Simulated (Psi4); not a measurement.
# SiH3Se (SMILES [SiH2][SeH]): UCCSD/STO-3G (sweep point 1)

Aim: the vertical electron affinity of SiH3Se at UCCSD/STO-3G (sweep point 1), from 2 runs. 

The calculation is run with Psi4 1.11.

### 1 The structure to begin with

SiH3Se: 5 atoms, total charge 0, spin state doublet. SMILES: `[SiH2][SeH]`. The shape is that of a PBE0-D4/def2-TZVP optimisation. This is one conformer, not always the lowest.

Bond lengths: Si1–Se2 2.272 Å, Si1–H3 1.492 Å, Si1–H4 1.489 Å, Se2–H5 1.469 Å. Angles: Si1–Se2–H5 93.1°, Se2–Si1–H3 111.1°, Se2–Si1–H4 104.9°, H3–Si1–H4 110.2°.

### 2 The energy at UCCSD/STO-3G (sweep point 1)

Contents of job.inp:

```
memory 1600 mb

molecule molecule1 {
  0 2
  Si     0.060900    -0.791800     0.205800
  Se     0.776600     1.182400    -0.661900
  H     -1.304300    -0.656200     0.791600
  H      0.034200    -1.731400    -0.948800
  H      0.482600     1.923300     0.572000
  symmetry c1
}

set reference uhf
set puream true
set scf_type pk
set num_frozen_docc 14
set maxiter 150

e, wfn = energy('ccsd/STO-3G', return_wfn=True)
```

Run with:

```
$ psi4 job.inp job.out -n 1
```

job.out:

```text
[...]
  Running in c1 symmetry.
[...]
  Nuclear repulsion =  147.937373273399146
[...]
  Multiplicity = 2
[...]
  Nalpha       = 26
  Nbeta        = 25
[...]
    Number of basis functions: 30
[...]
   @UHF iter   1: -2660.72739604047638   -3.21973e+00   1.21765e-02 ADIIS/DIIS
[...]
   @UHF iter  13: -2660.87141497134917   -3.18323e-12   4.88590e-09 DIIS
[...]
   @S^2 Observed:                7.522571415E-01
[...]
    Orbital Energies [Eh]
    ---------------------
    Alpha Occupied:
       1A   -455.559226     2A    -67.957735     3A    -58.725020
       4A    -53.439614     5A    -53.438932     6A    -53.437495
       7A     -8.192749     8A     -6.033645     9A     -6.029505
      10A     -6.020628    11A     -5.955806    12A     -3.990424
      13A     -3.975232    14A     -3.973886    15A     -1.652197
      16A     -1.651227    17A     -1.642325    18A     -1.638065
      19A     -1.636402    20A     -0.815583    21A     -0.651907
      22A     -0.458671    23A     -0.408918    24A     -0.355824
      25A     -0.292321    26A     -0.221596
    Alpha Virtual:
[...]
  @UHF Final Energy: -2660.87141497134917
   => Energetics <=
    Nuclear Repulsion Energy =            147.9373732733991460
    One-Electron Energy =               -4021.7709618242347460
    Two-Electron Energy =                1212.9621735794864890
    Total Energy =                      -2660.8714149713487132
  UHF NO Occupations:
  HONO-2 :   24  A 1.9997753
  HONO-1 :   25  A 1.9991720
[...]
 Multipole Moments:
 ------------------------------------------------------------------------------------
     Multipole            Electronic (a.u.)      Nuclear  (a.u.)        Total (a.u.)
 ------------------------------------------------------------------------------------
 L = 1.  Multiply by 2.5417464519 to convert [e a0] to [Debye]
 Dipole X            :          4.5233001           -4.6975780           -0.1742779
 Dipole Y            :          7.7925555           -8.3062350           -0.5136795
 Dipole Z            :         -3.5078410            4.2970596            0.7892186
 Magnitude           :                                                    0.9576562
[...]
      * MP2 total energy                      = -2660.921601627292148
[...]
      * CCSD total energy                     = -2660.945724328582401
[...]
```

It took 6.6 s on 1 thread of Intel Xeon Platinum 8488C (Sapphire Rapids), shared host; peak memory 0.19 GiB.

### 3 The singlet anion at the same level

Contents of job.inp:

```
memory 1600 MB

molecule mol {
  -1 1
  Si     0.060900    -0.791800     0.205800
  Se     0.776600     1.182400    -0.661900
  H     -1.304300    -0.656200     0.791600
  H      0.034200    -1.731400    -0.948800
  H      0.482600     1.923300     0.572000
  units angstrom
  symmetry c1
}

set {
  basis           STO-3G
  puream          true
  scf_type        pk
  num_frozen_docc 14
}

energy_value, wavefunction = energy("ccsd", return_wfn=True)
```

Run with:

```
$ psi4 -i job.inp -o job.out -n 1
```

job.out:

```text
[...]
  Running in c1 symmetry.
[...]
  Nuclear repulsion =  147.937373273399146
[...]
  Multiplicity = 1
[...]
  Nalpha       = 26
  Nbeta        = 26
[...]
    Number of basis functions: 30
[...]
   @RHF iter   1: -2660.59082998249414   -3.08316e+00   1.10753e-02 ADIIS/DIIS
[...]
   @RHF iter   9: -2660.70090488661435   -4.09273e-12   5.05582e-09 DIIS
[...]
    Orbital Energies [Eh]
    ---------------------
    Doubly Occupied:
       1A   -455.277944     2A    -67.520105     3A    -58.446506
       4A    -53.161118     5A    -53.159927     6A    -53.158891
       7A     -7.920155     8A     -5.762244     9A     -5.756276
      10A     -5.749027    11A     -5.537325    12A     -3.557931
      13A     -3.556375    14A     -3.555486    15A     -1.379562
      16A     -1.377554    17A     -1.370829    18A     -1.364181
      19A     -1.363302    20A     -0.559709    21A     -0.343887
      22A     -0.199188    23A     -0.133955    24A     -0.082154
      25A     -0.033130    26A      0.146466
[...]
  @RHF Final Energy: -2660.70090488661435
   => Energetics <=
    Nuclear Repulsion Energy =            147.9373732733991460
    One-Electron Energy =               -4036.9159679219155805
    Two-Electron Energy =                1228.2776897619016836
    Total Energy =                      -2660.7009048866148078
[...]
 Multipole Moments:
 ------------------------------------------------------------------------------------
     Multipole            Electronic (a.u.)      Nuclear  (a.u.)        Total (a.u.)
 ------------------------------------------------------------------------------------
 L = 1.  Multiply by 2.5417464519 to convert [e a0] to [Debye]
 Dipole X            :          4.9260144           -4.6975780            0.2284364
 Dipole Y            :          9.9052030           -8.3062350            1.5989680
 Dipole Z            :         -4.8696040            4.2970596           -0.5725445
 Magnitude           :                                                    1.7136770
[...]
      * MP2 total energy                      = -2660.749008807186783
[...]
      * CCSD total energy                     = -2660.771556742563007
[...]
```

It took 6.3 s on 1 thread of Intel Xeon Platinum 8488C (Sapphire Rapids), shared host; peak memory 0.2 GiB.

### 4 What came out

Level: UCCSD/STO-3G (sweep point 1), 14 core orbitals frozen.

```
                                                                  quantity           value
                                              doublet SiH3Se: total energy  -2660.94572 Eh
doublet SiH3Se: HOMO energy (Hartree–Fock orbitals) (highest over α and β)        -6.03 eV
 doublet SiH3Se: LUMO energy (Hartree–Fock orbitals) (lowest over α and β)         5.33 eV
              doublet SiH3Se: correlation energy (14 core orbitals frozen)       -74.3 mEh
                         doublet SiH3Se: ⟨S²⟩ of the reference determinant           0.752
                                             doublet SiH3Se: T1 diagnostic           0.011
                                               singlet anion: total energy  -2660.77156 Eh
                        singlet anion: HOMO energy (Hartree–Fock orbitals)         3.99 eV
                        singlet anion: LUMO energy (Hartree–Fock orbitals)        17.29 eV
      singlet anion: HOMO–LUMO gap (to an unbound level, set by the basis)        13.30 eV
               singlet anion: correlation energy (14 core orbitals frozen)       -70.7 mEh
                                              singlet anion: T1 diagnostic           0.005
                         vertical electron affinity (to the singlet anion)       -4.739 eV
```

**Reading.** The anion lies 4.74 eV (457 kJ/mol) above the neutral: the electron isn't bound at this level, and such a value depends on the basis. Without diffuse functions anions come out too high. In a minimal basis such a difference can be off by several eV, whatever the method. The HOMO (singlet anion) lies at positive energy, 3.99 eV: the electron is unbound at this level or held by a compact basis; values depend on the basis.
